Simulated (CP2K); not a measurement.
**PM6 run of SnCl2F (SMILES [F][Sn]([Cl])[Cl])**

What is the vertical electron affinity of SnCl2F at PM6? 

Program for the calculation: CP2K 2026.2.

1 further run of the same task is left out (set aside as unsound or not needed).

**1. The structure to begin with**

SnCl2F: 4 atoms, total charge 0, spin state doublet. SMILES: `[F][Sn]([Cl])[Cl]`. The shape is that of a PBE0-D4/def2-TZVP optimisation.

Bond lengths: F1–Sn2 1.915 Å, Sn2–Cl3 2.326 Å, Sn2–Cl4 2.326 Å. Angles: F1–Sn2–Cl3 105.4°, F1–Sn2–Cl4 105.4°, Cl3–Sn2–Cl4 110.0°.

**2. Energy and forces at PM6**

Input file molecule.xyz:

```xyz
4

F     -1.342200    -0.947800     0.824100
Sn    -0.021000     0.389300     0.457000
Cl     1.999000    -0.756900     0.326700
Cl    -0.580300     1.255100    -1.628300
```

Input file molecule.inp:

```
&GLOBAL
 PROJECT_NAME molecule
 RUN_TYPE ENERGY_FORCE
 PRINT_LEVEL MEDIUM
&END GLOBAL

&FORCE_EVAL
 METHOD QUICKSTEP
 &DFT
  CHARGE 0
  MULTIPLICITY 2
  UNRESTRICTED_KOHN_SHAM T
  &QS
   METHOD PM6
   EPS_DEFAULT 1.0E-10
   &SE
    &COULOMB
     CUTOFF [angstrom] 50
     RC_RANGE [angstrom] 0
    &END COULOMB
    &EXCHANGE
     CUTOFF [angstrom] 50
     RC_RANGE [angstrom] 0
    &END EXCHANGE
   &END SE
  &END QS
  &POISSON
   PERIODIC NONE
   POISSON_SOLVER ANALYTIC
  &END POISSON
  &SCF
   SCF_GUESS ATOMIC
   EPS_SCF 1.0E-07
   MAX_SCF 50
   &OT ON
    MINIMIZER DIIS
    PRECONDITIONER FULL_SINGLE_INVERSE
   &END OT
   &OUTER_SCF
    EPS_SCF 1.0E-07
    MAX_SCF 10
   &END OUTER_SCF
  &END SCF
  &PRINT
   &MOMENTS
    PERIODIC F
    REFERENCE COM
    MAX_MOMENT 1
   &END MOMENTS
   &MO_CUBES
    NLUMO 3
    NHOMO -1
    WRITE_CUBE F
   &END MO_CUBES
   &HIRSHFELD OFF
   &END HIRSHFELD
  &END PRINT
 &END DFT
 # atoms, cell and kinds
 &SUBSYS
  &CELL
   ABC [angstrom] 13.3 12.2 12.5
   PERIODIC NONE
  &END CELL
  &TOPOLOGY
   COORD_FILE_NAME molecule.xyz
   COORD_FILE_FORMAT XYZ
   &CENTER_COORDINATES
   &END CENTER_COORDINATES
  &END TOPOLOGY
 &END SUBSYS
 &PRINT
  &FORCES ON
  &END FORCES
 &END PRINT
&END FORCE_EVAL
```

Run with:

```bash
$ OMP_NUM_THREADS=1 cp2k.psmp molecule.inp > molecule.out
```

Log:

```text
CP2K| version string:                                       CP2K version 2026.2
[...]
 GLOBAL| Method name                                                        CP2K
[...]
 GLOBAL| Run type                                                   ENERGY_FORCE
[...]
                             - Atoms:                                          4
[...]
                             - Spherical basis functions:                     26
[...]
 Number of electrons:                                                         13
[...]
     1 OT DIIS     0.80E-01    0.0     0.13256477       -36.9930261066 -3.70E+01
[...]
    28 OT DIIS     0.80E-01    0.0     0.00000007       -38.8086959648 -4.00E-12
  *** SCF run converged in    28 steps ***
  Core-core repulsion energy [eV]:                           1035.92255120033792
  Core Hamiltonian energy [eV]:                             -1749.00762930866063
  Two-electron integral energy [eV]:                         -685.90648952619949
  Electronic energy [eV]:                                   -2091.96087407176037
  Total energy [eV]:                                        -1056.03832287142245
  Atomic reference energy [eV]:                              1051.78003600680222
  Heat of formation [kcal/mol]:                               -98.19843570376206
[...]
 SE_DIPOLE| Moment [Debye]         -0.20064620      -2.85353557      -2.67119770
 SE_DIPOLE| Derivative [a.u.]       0.00000000       0.00000000       0.00000000
 *** WARNING in qs_scf_post_se.F:140 :: Printing of MO cube files not ***
 *** implemented for Semi-Empirical method.                           ***
 ENERGY| Total FORCE_EVAL ( QS ) energy [hartree]            -38.808695964832282
 FORCES| Atomic forces [hartree/bohr]
 FORCES|   Atom     x               y               z               |f|
 FORCES|      1 -1.89632367E-02 -1.80230853E-02  6.47023646E-03   2.69499519E-02
 FORCES|      2  1.94385423E-02  1.58154126E-02 -9.34870783E-03   2.67466361E-02
 FORCES|      3  5.57851977E-04  4.82419373E-04  2.04658107E-03   2.17541292E-03
 FORCES|      4 -1.03315764E-03  1.72525336E-03  8.31890298E-04   2.17622502E-03
 FORCES| Sum    -2.22044605E-16 -1.11022302E-16 -1.11022302E-16
 FORCES| Total atomic force                                       2.71947991E-16
[...]
```

It took 2.1 s on 1 thread of Arm Neoverse N1, shared host; peak memory 0.14 GiB.

**3. The singlet anion at the same level**

molecule.xyz is that of step 2.

Input file calc.inp:

```
&GLOBAL
    PROJECT calc
    RUN_TYPE ENERGY_FORCE
    PRINT_LEVEL MEDIUM
&END

&FORCE_EVAL
    METHOD Quickstep
    &DFT
        CHARGE -1
        &QS
            METHOD PM6
            EPS_DEFAULT 1.0E-10
            &SE
                &COULOMB
                    CUTOFF [angstrom] 50
                    RC_RANGE [angstrom] 0
                &END
                &EXCHANGE
                    CUTOFF [angstrom] 50
                    RC_RANGE [angstrom] 0
                &END
            &END
        &END
        ! isolated system
        &POISSON
            PERIODIC NONE
            POISSON_SOLVER ANALYTIC
        &END
        ! self-consistent field
        &SCF
            SCF_GUESS ATOMIC
            EPS_SCF 1.0E-07
            MAX_SCF 80
            ADDED_MOS 8
            &DIAGONALIZATION
                ALGORITHM STANDARD
            &END
            &MIXING
                METHOD DIRECT_P_MIXING
                ALPHA 0.4
            &END
        &END
        &PRINT
            &MOMENTS
                PERIODIC F
                REFERENCE COM
                MAX_MOMENT 1
            &END
            &MO ON
                ENERGIES T
                OCCUPATION_NUMBERS T
                NDIGITS 6
                &EACH
                    QS_SCF 0
                &END
                ADD_LAST NUMERIC
            &END
            &HIRSHFELD OFF
            &END
        &END
    &END
    &SUBSYS
        ! box in angstrom
        &CELL
            ABC 13.3 12.2 12.5
            PERIODIC NONE
        &END
        &TOPOLOGY
            COORD_FILE_NAME molecule.xyz
            COORD_FILE_FORMAT XYZ
            &CENTER_COORDINATES
            &END
        &END
    &END
    ! extra output
    &PRINT
        &FORCES ON
        &END
    &END
&END
```

Run with:

```bash
$ OMP_NUM_THREADS=1 cp2k.psmp -i calc.inp -o calc.out
```

Log:

```text
CP2K| version string:                                       CP2K version 2026.2
[...]
 GLOBAL| Method name                                                        CP2K
[...]
 GLOBAL| Run type                                                   ENERGY_FORCE
[...]
                             - Atoms:                                          4
[...]
                             - Spherical basis functions:                     26
[...]
 Number of electrons:                                                         26
[...]
     1 P_Mix/Diag. 0.40E+00    0.0     0.91933931       -35.5309539448 -3.55E+01
[...]
    20 DIIS/Diag.  0.65E-07    0.0     0.00000009       -38.9370018501 -4.26E-14
  *** SCF run converged in    20 steps ***
  Core-core repulsion energy [eV]:                           1035.92255120033792
  Core Hamiltonian energy [eV]:                             -1786.48977051134420
  Two-electron integral energy [eV]:                         -617.92496850849318
  Electronic energy [eV]:                                   -2095.45225476559108
  Total energy [eV]:                                        -1059.52970356525293
  Atomic reference energy [eV]:                              1051.78003600680222
  Heat of formation [kcal/mol]:                              -178.71159357225065
[...]
 SE_DIPOLE| Moment [Debye]         -0.08035257      -0.99205495      -0.91414099
 SE_DIPOLE| Derivative [a.u.]       0.00000000       0.00000000       0.00000000
 ENERGY| Total FORCE_EVAL ( QS ) energy [hartree]            -38.937001850053676
 FORCES| Atomic forces [hartree/bohr]
 FORCES|   Atom     x               y               z               |f|
 FORCES|      1 -3.29853513E-02 -4.04219921E-02  1.91876482E-03   5.22077820E-02
 FORCES|      2  1.75619670E-02  5.61153198E-02  3.46008704E-02   6.82244241E-02
 FORCES|      3  2.28287826E-02 -1.96394613E-02 -6.79696551E-03   3.08716779E-02
 FORCES|      4 -7.40539830E-03  3.94613347E-03 -2.97226697E-02   3.08844458E-02
 FORCES| Sum    -5.82867088E-16  1.11022302E-16 -1.66533454E-16
 FORCES| Total atomic force                                       6.16273791E-16
[...]
```

It took 0.48 s on 1 thread of Arm Neoverse N1, shared host; peak memory 0.14 GiB.

**4. Results**

Level: PM6.

| quantity | value |
| --- | --- |
| doublet SnCl2F: total energy | -38.80870 Eh |
| doublet SnCl2F: dipole moment | 3.91 D |
| doublet SnCl2F: heat of formation at this unrelaxed shape | -98.2 kcal/mol |
| doublet SnCl2F: largest force on an atom | 1.386 eV/Å |
| singlet anion: total energy | -38.93700 Eh |
| singlet anion: HOMO energy | -3.56 eV |
| singlet anion: LUMO energy | 4.62 eV |
| singlet anion: HOMO–LUMO gap | 8.18 eV |
| singlet anion: heat of formation at this unrelaxed shape | -178.7 kcal/mol |
| singlet anion: largest force on an atom | 3.508 eV/Å |
| vertical electron affinity (to the singlet anion) | 3.491 eV |

In words: At fixed nuclei the extra electron is bound by 3.49 eV (81 kcal/mol). The largest force (doublet SnCl2F) is 1.39 eV/Å: the shape isn't a stationary point for this species at this level. 
